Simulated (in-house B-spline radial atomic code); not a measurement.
**Mc²⁷⁺: ionisation energy by several methods**

How far do functionals differ on the ionisation energy of Mc²⁷⁺? Each run solves Mc²⁷⁺ and then the next ion ([Xe] 4f14 5d10 5f7 6s2).

Program: in-house B-spline radial atomic code version 1. Level of theory: scalar-relativistic (X2C), several functionals, spin-polarised, exact exchange averaged over the configuration; spherical all-electron atom at the radial basis limit. These are calculated values, not measurements, unless marked.

### 1 What is computed

| Quantity | Value |
| --- | --- |
| element | moscovium (Z = 115) |
| charge | +27 |
| electrons | 88 |
| configuration | [Xe] 4f14 5d10 5f8 6s2 |
| nucleus | Fermi, rms radius 6.104 fm |

Outer shells as boxes (Hund's rule):

[Xe] 4f14 5d10 5f8 6s2
```
[Xe] core
4f [↑↓][↑↓][↑↓][↑↓][↑↓][↑↓][↑↓]
5d [↑↓][↑↓][↑↓][↑↓][↑↓]
5f [↑↓][↑ ][↑ ][↑ ][↑ ][↑ ][↑ ]
6s [↑↓]
```

Where spins are not typed, each open shell is filled with up spins first.

The configuration is taken from the isoelectronic series, and need not be the lowest at this charge.

### 2 B97-1, a global hybrid

Settings, as recorded:

```ini
Z = 115
electrons = 88.0
configuration = [Xe] 4f14 5d10 5f8 6s2
hamiltonian = x2c
method = b97_1
spin_polarised = True
nucleus = fermi
rms_radius = 6.103572572549927
mass_number = 290
atomic_mass = 290.196235
speed_of_light = 137.035999084
exact_exchange = averaged over the configuration
```

Started as:

```
$ python run_scf.py task.json out
```

task.json lists these runs, among others, and the program works through them in turn.

Main fields of the result record, rounded:

```text
status: converged
scf [iteration, energy, orbital gradient]:
  - [1, -50194.762852, 4.12]
  - [2, -50266.5042355, 1.29]
  - [3, -50279.5351024, 0.388]
  - [4, -50280.5477728, 0.119]
  - [5, -50280.6264056, 0.0442]
  - [6, -50280.6416053, 0.00954]
  - [7, -50280.6421438, 9.63e-05]
  - [8, -50280.6421438, 1.01e-05]
  - [9, -50280.6421438, 2e-07]
energy [hartree]: {"total": -50280.6421438, "kinetic": 74204.9611119, "nuclear": -139309.175595, "coulomb": 15554.3569917, "exact_exchange": -150.032627201, "xc": -580.752025508}
orbitals [hartree, bohr; first row names the columns]:
  - ["name", "occ", "eps", "<r>", "<r^2>", "<1/r>", "r_max"]
  - ["1s up", 1.0, -7585.2673, 0.0082302, 0.00010464, 255.17, 0.0037219]
  - ["1s down", 1.0, -7585.2679, 0.0082302, 0.00010464, 255.17, 0.0037219]
  - ["2s up", 1.0, -1585.966, 0.037788, 0.001773, 64.546, 0.03217]
  - ["2s down", 1.0, -1585.9613, 0.037788, 0.0017729, 64.546, 0.03217]
  - ["2p up", 3.0, -1196.8096, 0.038802, 0.001877, 34.296, 0.02935]
  - ["2p down", 3.0, -1196.8036, 0.038801, 0.0018769, 34.297, 0.029349]
  - ["3s up", 1.0, -447.63027, 0.10154, 0.011994, 21.27, 0.094755]
  - ["3s down", 1.0, -447.53461, 0.10153, 0.011991, 21.273, 0.094747]
  - ["3p up", 3.0, -343.84674, 0.11105, 0.014464, 13.481, 0.10294]
  - ["3p down", 3.0, -343.73458, 0.11104, 0.014461, 13.483, 0.10293]
  - ["3d up", 5.0, -275.67746, 0.10459, 0.012784, 11.457, 0.086394]
  - ["3d down", 5.0, -275.5703, 0.10457, 0.012779, 11.459, 0.086378]
  - ["4s up", 1.0, -147.87801, 0.21791, 0.053878, 8.6826, 0.21049]
  - ["4s down", 1.0, -147.81148, 0.21792, 0.05388, 8.6794, 0.21052]
  - ["4p up", 3.0, -114.00566, 0.24446, 0.068099, 6.0968, 0.23546]
  - ["4p down", 3.0, -113.94556, 0.24439, 0.068052, 6.0974, 0.23548]
  - ["4d up", 5.0, -88.433764, 0.25514, 0.07488, 5.2451, 0.24065]
  - ["4d down", 5.0, -88.362658, 0.25498, 0.074767, 5.2471, 0.24066]
  - ["5s up", 1.0, -57.275343, 0.42545, 0.20255, 3.9408, 0.41632]
  - ["5s down", 1.0, -57.013508, 0.42478, 0.20195, 3.9514, 0.4159]
  - ["5p up", 3.0, -45.535524, 0.48548, 0.2642, 2.9576, 0.47362]
  - ["5p down", 3.0, -45.224966, 0.48493, 0.26366, 2.962, 0.47312]
  - ["4f up", 7.0, -66.72762, 0.24119, 0.066866, 4.8405, 0.20158]
  - ["4f down", 7.0, -66.609761, 0.24121, 0.06686, 4.839, 0.20176]
  - ["5d up", 5.0, -35.839021, 0.53783, 0.32602, 2.5223, 0.5193]
  - ["5d down", 5.0, -35.481086, 0.5378, 0.32607, 2.5222, 0.51866]
  - ["5f up", 7.0, -27.263935, 0.585, 0.38912, 2.196, 0.54937]
  - ["5f down", 1.0, -26.988435, 0.58596, 0.39072, 2.1942, 0.54889]
  - ["6s up", 1.0, -27.967691, 0.76903, 0.65615, 2.0055, 0.76866]
  - ["6s down", 1.0, -27.762747, 0.77264, 0.66202, 1.9898, 0.77035]
sum_r [bohr^k]: {"-1": 1329.812, "1": 25.43196, "2": 12.13536}
radius_at_0.001 [bohr]: 1.587
radius_enclosing_fraction [bohr]: {"0.5": 0.2244, "0.9": 0.6313, "0.99": 0.968}
slater [hartree]:
  F0(5f up,5f up): 1.5331
  F2(5f up,5f up): 0.79648
  F4(5f up,5f up): 0.54196
  F6(5f up,5f up): 0.4081
  F0(5f up,5f down): 1.5319
  F2(5f up,5f down): 0.79531
  F4(5f up,5f down): 0.54097
  F6(5f up,5f down): 0.40727
  F0(5f up,6s up): 1.2909
  G3(5f up,6s up): 0.29843
  F0(5f up,6s down): 1.2867
  F0(5f down,5f down): 1.5307
  F2(5f down,5f down): 0.79415
  F4(5f down,5f down): 0.53997
  F6(5f down,5f down): 0.40644
  F0(5f down,6s up): 1.2902
  F0(5f down,6s down): 1.286
  G3(5f down,6s down): 0.29776
  F0(6s up,6s up): 1.1642
  F0(6s up,6s down): 1.1615
  F0(6s down,6s down): 1.1588
ionisation_energy [hartree]: 27.5098315
```

It took 0.95 s on 1 thread, shared host.

The run also solves the next ion with the same method; the record keeps the difference, ionisation_energy. radius_at_0.001 is where the density falls to 0.001 electrons per bohr³.

Radial density 4πr²n(r) and radial functions P(r) = rR(r):

```csv
r (bohr),4πr²n,5f down,6s down
0.00110,147.1,0.0000,0.3021
0.00166,182.4,0.0000,0.3268
0.00251,210.4,0.0000,0.3318
0.00379,218.8,0.0000,0.3008
0.00571,199.5,0.0001,0.2139
0.00861,164.1,0.0005,0.0558
0.0130,156.3,0.0022,-0.1584
0.0196,207.2,0.0086,-0.3389
0.0295,245.3,0.0316,-0.3097
0.0445,198.6,0.1042,0.0570
0.0671,213.5,0.2904,0.4672
0.101,228.2,0.6258,0.1880
0.153,164.4,0.9076,-0.5982
0.230,179.1,0.5497,-0.1358
0.347,81.12,-0.6394,0.8981
0.523,70.28,-1.4898,-0.3191
0.789,22.24,-1.0206,-1.4425
1.19,1.217,-0.2393,-0.5608
1.79,0.003952,-0.0128,-0.0371
2.70,1.170e-07,-0.0001,-0.0002
```

On the record's full grid the radial density has clear maxima near r = 0.0038, 0.029, 0.082, 0.19 bohr.

### 3 PBE0, a global hybrid

Changes to the settings of step 2:

```diff
@@ -4,3 +4,3 @@
 hamiltonian = x2c
-method = b97_1
+method = pbe0
 spin_polarised = True
```

From the record:

```text
status: converged
iterations: 9
energy [hartree]: {"total": -50280.0159207, "kinetic": 74198.6883598, "nuclear": -139302.865939, "coulomb": 15554.2958697, "exact_exchange": -178.616897019, "xc": -551.517313877}
orbitals [hartree, bohr; first row names the columns]:
  - ["name", "occ", "eps", "<r>"]
  - ["1s up", 1.0, -7587.9238, 0.0082298]
  - ["1s down", 1.0, -7587.9247, 0.0082298]
  - ["2s up", 1.0, -1586.7288, 0.037786]
  - ["2s down", 1.0, -1586.7249, 0.037786]
  - ["2p up", 3.0, -1197.4227, 0.038799]
  - ["2p down", 3.0, -1197.4174, 0.038798]
  - ["3s up", 1.0, -448.01366, 0.10153]
  - ["3s down", 1.0, -447.91305, 0.10152]
  - ["3p up", 3.0, -344.15511, 0.11103]
  - ["3p down", 3.0, -344.03624, 0.11102]
  - ["3d up", 5.0, -275.90026, 0.10459]
  - ["3d down", 5.0, -275.78572, 0.10457]
  - ["4s up", 1.0, -148.10247, 0.21789]
  - ["4s down", 1.0, -148.0388, 0.21792]
  - ["4p up", 3.0, -114.19294, 0.24435]
  - ["4p down", 3.0, -114.1409, 0.24431]
  - ["4d up", 5.0, -88.562948, 0.25505]
  - ["4d down", 5.0, -88.50048, 0.2549]
  - ["5s up", 1.0, -57.362144, 0.42585]
  - ["5s down", 1.0, -57.086087, 0.42496]
  - ["5p up", 3.0, -45.637447, 0.48565]
  - ["5p down", 3.0, -45.294558, 0.48497]
  - ["4f up", 7.0, -66.811991, 0.24114]
  - ["4f down", 7.0, -66.694072, 0.24121]
  - ["5d up", 5.0, -35.919737, 0.5378]
  - ["5d down", 5.0, -35.518792, 0.53778]
  - ["5f up", 7.0, -27.309412, 0.58506]
  - ["5f down", 1.0, -27.008426, 0.58601]
  - ["6s up", 1.0, -27.980202, 0.76963]
  - ["6s down", 1.0, -27.764758, 0.77275]
sum_r [bohr^k]: {"-1": 1329.72, "1": 25.43215, "2": 12.13567}
ionisation_energy [hartree]: 27.4990138
```

Run time: 0.87 s. Hardware: 1 thread, shared host.

### 4 TPSSh, a global hybrid

Changes to the settings of step 3:

```diff
@@ -4,3 +4,3 @@
 hamiltonian = x2c
-method = pbe0
+method = tpssh
 spin_polarised = True
```

From the record:

```text
status: converged
iterations: 9
energy [hartree]: {"total": -50278.1648077, "kinetic": 74192.9988621, "nuclear": -139296.116638, "coulomb": 15553.3185158, "exact_exchange": -71.4435891818, "xc": -656.921958198}
orbitals [hartree, bohr; first row names the columns]:
  - ["name", "occ", "eps", "<r>"]
  - ["1s up", 1.0, -7582.5698, 0.0082304]
  - ["1s down", 1.0, -7582.5706, 0.0082304]
  - ["2s up", 1.0, -1584.2861, 0.037784]
  - ["2s down", 1.0, -1584.2844, 0.037784]
  - ["2p up", 3.0, -1195.4484, 0.038794]
  - ["2p down", 3.0, -1195.4455, 0.038794]
  - ["3s up", 1.0, -446.75291, 0.10152]
  - ["3s down", 1.0, -446.67236, 0.10151]
  - ["3p up", 3.0, -343.10654, 0.11103]
  - ["3p down", 3.0, -343.00659, 0.11101]
  - ["3d up", 5.0, -274.97633, 0.10459]
  - ["3d down", 5.0, -274.88553, 0.10457]
  - ["4s up", 1.0, -147.44741, 0.21788]
  - ["4s down", 1.0, -147.39435, 0.21793]
  - ["4p up", 3.0, -113.64872, 0.24435]
  - ["4p down", 3.0, -113.61145, 0.24433]
  - ["4d up", 5.0, -88.105585, 0.25511]
  - ["4d down", 5.0, -88.056886, 0.255]
  - ["5s up", 1.0, -57.024529, 0.4259]
  - ["5s down", 1.0, -56.788171, 0.42511]
  - ["5p up", 3.0, -45.375985, 0.48571]
  - ["5p down", 3.0, -45.080742, 0.48506]
  - ["4f up", 7.0, -66.465923, 0.24125]
  - ["4f down", 7.0, -66.3694, 0.24125]
  - ["5d up", 5.0, -35.721624, 0.53794]
  - ["5d down", 5.0, -35.388253, 0.53779]
  - ["5f up", 7.0, -27.189451, 0.58494]
  - ["5f down", 1.0, -26.892334, 0.58582]
  - ["6s up", 1.0, -27.901873, 0.76921]
  - ["6s down", 1.0, -27.677664, 0.77234]
sum_r [bohr^k]: {"-1": 1329.637, "1": 25.43366, "2": 12.13643}
ionisation_energy [hartree]: 27.4916083
```

It took 1.4 s on 1 thread, shared host.

Meta-GGA runs start from a PBE run whose iterations are not counted.

### 5 All methods side by side

| method | rung | total energy (hartree) | ΔSCF (eV) | −ε highest (eV) |
| --- | --- | --- | --- | --- |
| B97-1 | global hybrid | -50280.6421 | 748.58 | 734.39 (5f down) |
| PBE0 | global hybrid | -50280.0159 | 748.29 | 734.94 (5f down) |
| TPSSh | global hybrid | -50278.1648 | 748.08 | 731.78 (5f down) |

For the ionisation energy the methods span 0.50 eV, from TPSSh (748.08 eV) to B97-1 (748.58 eV), which is 0.066 % of the mean. No tabulated value is at hand. Relativistic terms that a run leaves out are large in so heavy an atom.

Cost against accuracy (CPU time on one thread of a shared host; * marks runs that also wrote radial tables):

| method | CPU time |
| --- | --- |
| PBE0 | 0.87 s |
| B97-1* | 0.95 s |
| TPSSh | 1.4 s |
